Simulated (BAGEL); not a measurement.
# [B2H5O2]− (SMILES [BH3-]B(O)O), step by step

Wanted: a series of 10 runs (B3LYP/def2-SVP) of [B2H5O2]−. 

Program for the calculation: BAGEL 1.2.2.

### 1 Starting point

The species is [B2H5O2]− (9 atoms), typed as a singlet with charge -1. As SMILES, `[BH3-]B(O)O`. The shape comes from GFN2-xTB, which is rough for such elements, and wasn't checked as a minimum.

Bond lengths: B1–B2 1.697 Å, B2–O3 1.407 Å, B2–O4 1.407 Å, B1–H5 1.238 Å, B1–H6 1.241 Å, B1–H7 1.238 Å, O3–H8 0.956 Å, O4–H9 0.956 Å. Some angles: B1–B2–O3 125.1°, B1–B2–O4 125.6°, O3–B2–O4 109.3°, B2–B1–H5 110.6°, B2–B1–H6 112.8°, B2–B1–H7 112.0°, B2–O3–H8 108.5°, B2–O4–H9 108.3°, H5–B1–H6 107.1°, H5–B1–H7 106.4°.

### 2 A single-point energy at B3LYP/def2-SVP (density fitting with tzvpp-jkfit, property bond stretch) (run 1)

calc.json reads:

```json
{ "bagel" : [

{
  "title" : "molecule",
  "basis" : "svp",
  "df_basis" : "tzvpp-jkfit",
  "angstrom" : "true",
  "geometry" : [
    { "atom" : "B", "xyz" : [    0.254680,    0.940610,   -0.319590 ] },
    { "atom" : "B", "xyz" : [   -0.171720,   -0.610840,    0.220640 ] },
    { "atom" : "O", "xyz" : [    0.717840,   -1.692820,    0.355770 ] },
    { "atom" : "O", "xyz" : [   -1.467670,   -1.025080,    0.580350 ] },
    { "atom" : "H", "xyz" : [    0.503080,    0.926310,   -1.531980 ] },
    { "atom" : "H", "xyz" : [   -0.645350,    1.775930,   -0.140800 ] },
    { "atom" : "H", "xyz" : [    1.274260,    1.363820,    0.241170 ] },
    { "atom" : "H", "xyz" : [    1.593070,   -1.398680,    0.109540 ] },
    { "atom" : "H", "xyz" : [   -2.058200,   -0.279260,    0.484900 ] }
  ]
},
{ "title" : "ks", "xc_func" : "b3lyp", "charge" : -1, "thresh" : 1.0e-4 },
{ "title" : "print", "file" : "orbitals.molden", "orbitals" : "true" }

]}
```

Command:

```
BAGEL_NUM_THREADS=1 BAGEL calc.json > calc.out
```

Standard output:

```text
* using 1 threads per process

  ===============================================================
  ===============================================================

  *** Geometry ***

  { "atom" : "B", "xyz" : [      0.481275,      1.777495,     -0.603938 ] },
  { "atom" : "B", "xyz" : [     -0.324504,     -1.154320,      0.416949 ] },
  { "atom" : "O", "xyz" : [      1.356521,     -3.198966,      0.672308 ] },
[... 5 lines of this table left out ...]
  { "atom" : "H", "xyz" : [     -3.889434,     -0.527725,      0.916328 ] },

  Number of auxiliary basis functions:      394

  Since a DF basis is specified, we compute 2- and 3-index integrals:
    o Being stored without compression. Storage requirement is 0.021 GB

  Number of basis functions:       81
  Number of electrons      :       31

    * METHOD: MOLECULE                             0.52

  *** Kohn-Sham DFT ***

    * Removing 16650 points whose weight is below 1.00e-10
    * Grid points: 117504

  === Nuclear Repulsion ===
   103.3700351057

       - DIIS with orbital gradients will be used.

  === KS iteration (b3lyp / svp) ===
      0       -169.83090638          0.12777928           0.85
      1       -126.59878506          0.14579782           0.85
      2       -139.27687534          0.18215793           0.85
[... 10 lines of this table left out ...]
     13       -203.12547305          0.00006142           0.85
    * SCF iteration converged.

    * Permanent dipole moment:
           (    0.395567,     1.534489,    -0.514202) a.u.

    * METHOD: KS                                  13.72

    * METHOD: PRINT                                0.02

  ===============================================================
```

It took 15 s on 1 thread of Intel Xeon at 2.50GHz (Skylake/Cascade Lake), shared host; peak memory 0.42 GiB.

### 3 The distorted shape: the energy at B3LYP/def2-SVP (density fitting with tzvpp-jkfit, property bond stretch) (run 2)

job.json reads:

```json
{ "bagel" : [

{
  "title" : "molecule",
  "basis" : "svp",
  "df_basis" : "tzvpp-jkfit",
  "angstrom" : "true",
  "geometry" : [
    { "atom" : "B", "xyz" : [      -0.357071,       0.686683,      -0.656048 ] },
    { "atom" : "B", "xyz" : [      -0.783471,      -0.864767,      -0.115818 ] },
    { "atom" : "O", "xyz" : [       0.106089,      -1.946747,       0.019312 ] },
    { "atom" : "O", "xyz" : [      -2.079421,      -1.279007,       0.243892 ] },
    { "atom" : "H", "xyz" : [      -0.108671,       0.672383,      -1.868438 ] },
    { "atom" : "H", "xyz" : [      -1.257101,       1.522003,      -0.477258 ] },
    { "atom" : "H", "xyz" : [       1.274260,       1.363820,       0.241170 ] },
    { "atom" : "H", "xyz" : [       0.981319,      -1.652607,      -0.226918 ] },
    { "atom" : "H", "xyz" : [      -2.669951,      -0.533187,       0.148442 ] }
  ]
},

{
  "title" : "ks",
  "xc_func" : "b3lyp",
  "charge" : -1,
  "thresh" : 1.0e-4
},

{
  "title" : "print",
  "file" : "orbitals.molden",
  "orbitals" : "true"
}

]}
```

Command:

```
BAGEL_NUM_THREADS=1 BAGEL job.json > job.out
```

Standard output:

```text
* using 1 threads per process

  ===============================================================
  ===============================================================

  *** Geometry ***

  { "atom" : "B", "xyz" : [     -0.674766,      1.297643,     -1.239751 ] },
  { "atom" : "B", "xyz" : [     -1.480546,     -1.634173,     -0.218864 ] },
  { "atom" : "O", "xyz" : [      0.200479,     -3.678819,      0.036494 ] },
[... 5 lines of this table left out ...]
  { "atom" : "H", "xyz" : [     -5.045476,     -1.007577,      0.280515 ] },

  Number of auxiliary basis functions:      394

  Since a DF basis is specified, we compute 2- and 3-index integrals:
    o Being stored without compression. Storage requirement is 0.021 GB

  Number of basis functions:       81
  Number of electrons      :       31

    * METHOD: MOLECULE                             0.46

  *** Kohn-Sham DFT ***

    * Removing 15937 points whose weight is below 1.00e-10
    * Grid points: 118217

  === Nuclear Repulsion ===
   101.8609834998

       - DIIS with orbital gradients will be used.

  === KS iteration (b3lyp / svp) ===
      0       -170.14674165          0.12736105           0.86
      1       -128.97328856          0.13697314           0.86
      2       -140.16271933          0.18051779           0.89
[... 12 lines of this table left out ...]
     15       -203.06881770          0.00005107           0.88
    * SCF iteration converged.

    * Permanent dipole moment:
           (    1.231179,     1.907834,    -0.075987) a.u.

    * METHOD: KS                                  15.51

    * METHOD: PRINT                                0.02

  ===============================================================
```

Wall time 17 s (1 thread of Intel Xeon at 2.50GHz (Skylake/Cascade Lake), shared host); peak memory 0.42 GiB.

Runs 3 to 9 aren't shown in full; the table further down has their settings and results.

### 4 The distorted shape: a single-point energy at B3LYP/def2-SVP (density fitting with tzvpp-jkfit, property bond stretch) (run 10)

calc.json reads:

```json
{ "bagel" : [

{
  "title" : "molecule",
  "basis" : "svp",
  "df_basis" : "tzvpp-jkfit",
  "angstrom" : true,
  "geometry" : [
    { "atom" : "B", "xyz" : [   -0.357071,    0.686683,   -0.656048 ] },
    { "atom" : "B", "xyz" : [   -0.783471,   -0.864767,   -0.115818 ] },
    { "atom" : "O", "xyz" : [    0.106089,   -1.946747,    0.019312 ] },
    { "atom" : "O", "xyz" : [   -2.079421,   -1.279007,    0.243892 ] },
    { "atom" : "H", "xyz" : [   -0.108671,    0.672383,   -1.868438 ] },
    { "atom" : "H", "xyz" : [   -1.257101,    1.522003,   -0.477258 ] },
    { "atom" : "H", "xyz" : [    1.274260,    1.363820,    0.241170 ] },
    { "atom" : "H", "xyz" : [    0.981319,   -1.652607,   -0.226918 ] },
    { "atom" : "H", "xyz" : [   -2.669951,   -0.533187,    0.148442 ] }
  ]
},
{
  "title" : "ks",
  "xc_func" : "b3lyp",
  "charge" : -1,
  "thresh" : 1.0e-10
},
{
  "title" : "print",
  "file" : "orbitals.molden",
  "orbitals" : true
}

]}
```

Command:

```
BAGEL_NUM_THREADS=1 BAGEL calc.json > calc.out
```

Standard output:

```text
* using 1 threads per process

  ===============================================================
  ===============================================================

  *** Geometry ***

  { "atom" : "B", "xyz" : [     -0.674766,      1.297643,     -1.239751 ] },
  { "atom" : "B", "xyz" : [     -1.480546,     -1.634173,     -0.218864 ] },
  { "atom" : "O", "xyz" : [      0.200479,     -3.678819,      0.036494 ] },
[... 5 lines of this table left out ...]
  { "atom" : "H", "xyz" : [     -5.045476,     -1.007577,      0.280515 ] },

  Number of auxiliary basis functions:      394

  Since a DF basis is specified, we compute 2- and 3-index integrals:
    o Being stored without compression. Storage requirement is 0.021 GB

  Number of basis functions:       81
  Number of electrons      :       31

    * METHOD: MOLECULE                             0.47

  *** Kohn-Sham DFT ***

    * Removing 15937 points whose weight is below 1.00e-10
    * Grid points: 118217

  === Nuclear Repulsion ===
   101.8609834998

       - DIIS with orbital gradients will be used.

  === KS iteration (b3lyp / svp) ===
      0       -170.14674165          0.12736105           0.87
      1       -128.97328856          0.13697314           0.67
      2       -140.16271933          0.18051779           0.62
[... 24 lines of this table left out ...]
     27       -203.06881887          0.00000000           0.63
    * SCF iteration converged.

    * Permanent dipole moment:
           (    1.228900,     1.906928,    -0.078421) a.u.

    * METHOD: KS                                  19.80

    * METHOD: PRINT                                0.01

  ===============================================================
```

Wall time 21 s (1 thread of Intel Xeon at 2.50GHz (Skylake/Cascade Lake), shared host); peak memory 0.43 GiB.

### 5 The series

```
run  SCF convergence threshold    partner  energy (Eh)  HOMO energy (eV)  LUMO energy (eV)  HOMO–LUMO gap (eV)  wall time
  1                     0.0001       base  -203.125473             -1.00              6.22                7.22       15 s
  2                     0.0001  stretched  -203.068818             -0.77              5.16                5.94       17 s
  3                      1e-05       base  -203.125475             -0.99              6.22                7.21       15 s
  4                      1e-05  stretched  -203.068819             -0.77              5.16                5.94       15 s
  5                      1e-06       base  -203.125475             -1.00              6.22                7.21       16 s
  6                      1e-06  stretched  -203.068819             -0.77              5.17                5.93       16 s
  7                      1e-08       base  -203.125475             -1.00              6.22                7.21       20 s
  8                      1e-08  stretched  -203.068819             -0.77              5.17                5.93       19 s
  9                      1e-10       base  -203.125475             -1.00              6.22                7.21       20 s
 10                      1e-10  stretched  -203.068819             -0.77              5.17                5.93       21 s
```

Convergence of the HOMO energy with the SCF convergence threshold, against the last and best point:

```
SCF convergence threshold  from the best (eV)  wall time
                0.0001 Eh             -0.0084       15 s
                 1e-05 Eh             +0.0016       15 s
                 1e-06 Eh             +0.0000       16 s
                 1e-08 Eh             +0.0000       20 s
                 1e-10 Eh             +0.0000       20 s
```

Convergence of the HOMO–LUMO gap with the SCF convergence threshold, against the last and best point:

```
SCF convergence threshold  from the best (eV)  wall time
                0.0001 Eh             +0.0086       15 s
                 1e-05 Eh             -0.0009       15 s
                 1e-06 Eh             +0.0000       16 s
                 1e-08 Eh             +0.0000       20 s
                 1e-10 Eh             +0.0000       20 s
```

### 6 Results

```
                                                         quantity          value
                            distorted shape, run 10: total energy  -203.06882 Eh
                             distorted shape, run 10: HOMO energy       -0.77 eV
                             distorted shape, run 10: LUMO energy        5.17 eV
                           distorted shape, run 10: HOMO–LUMO gap        5.93 eV
energy change with the B1–H7 bond stretched from 1.238 to 1.981 Å       1.542 eV
```

What this shows: For the HOMO energy to stay within 0.005 eV of the best point, 1e-05 Eh is the least that serves (15 s against 20 s). For the HOMO–LUMO gap to stay within 0.005 eV of the best point, 1e-05 Eh is the least that serves (15 s against 20 s). All runs together took 2.9 min, the longest 21 s.
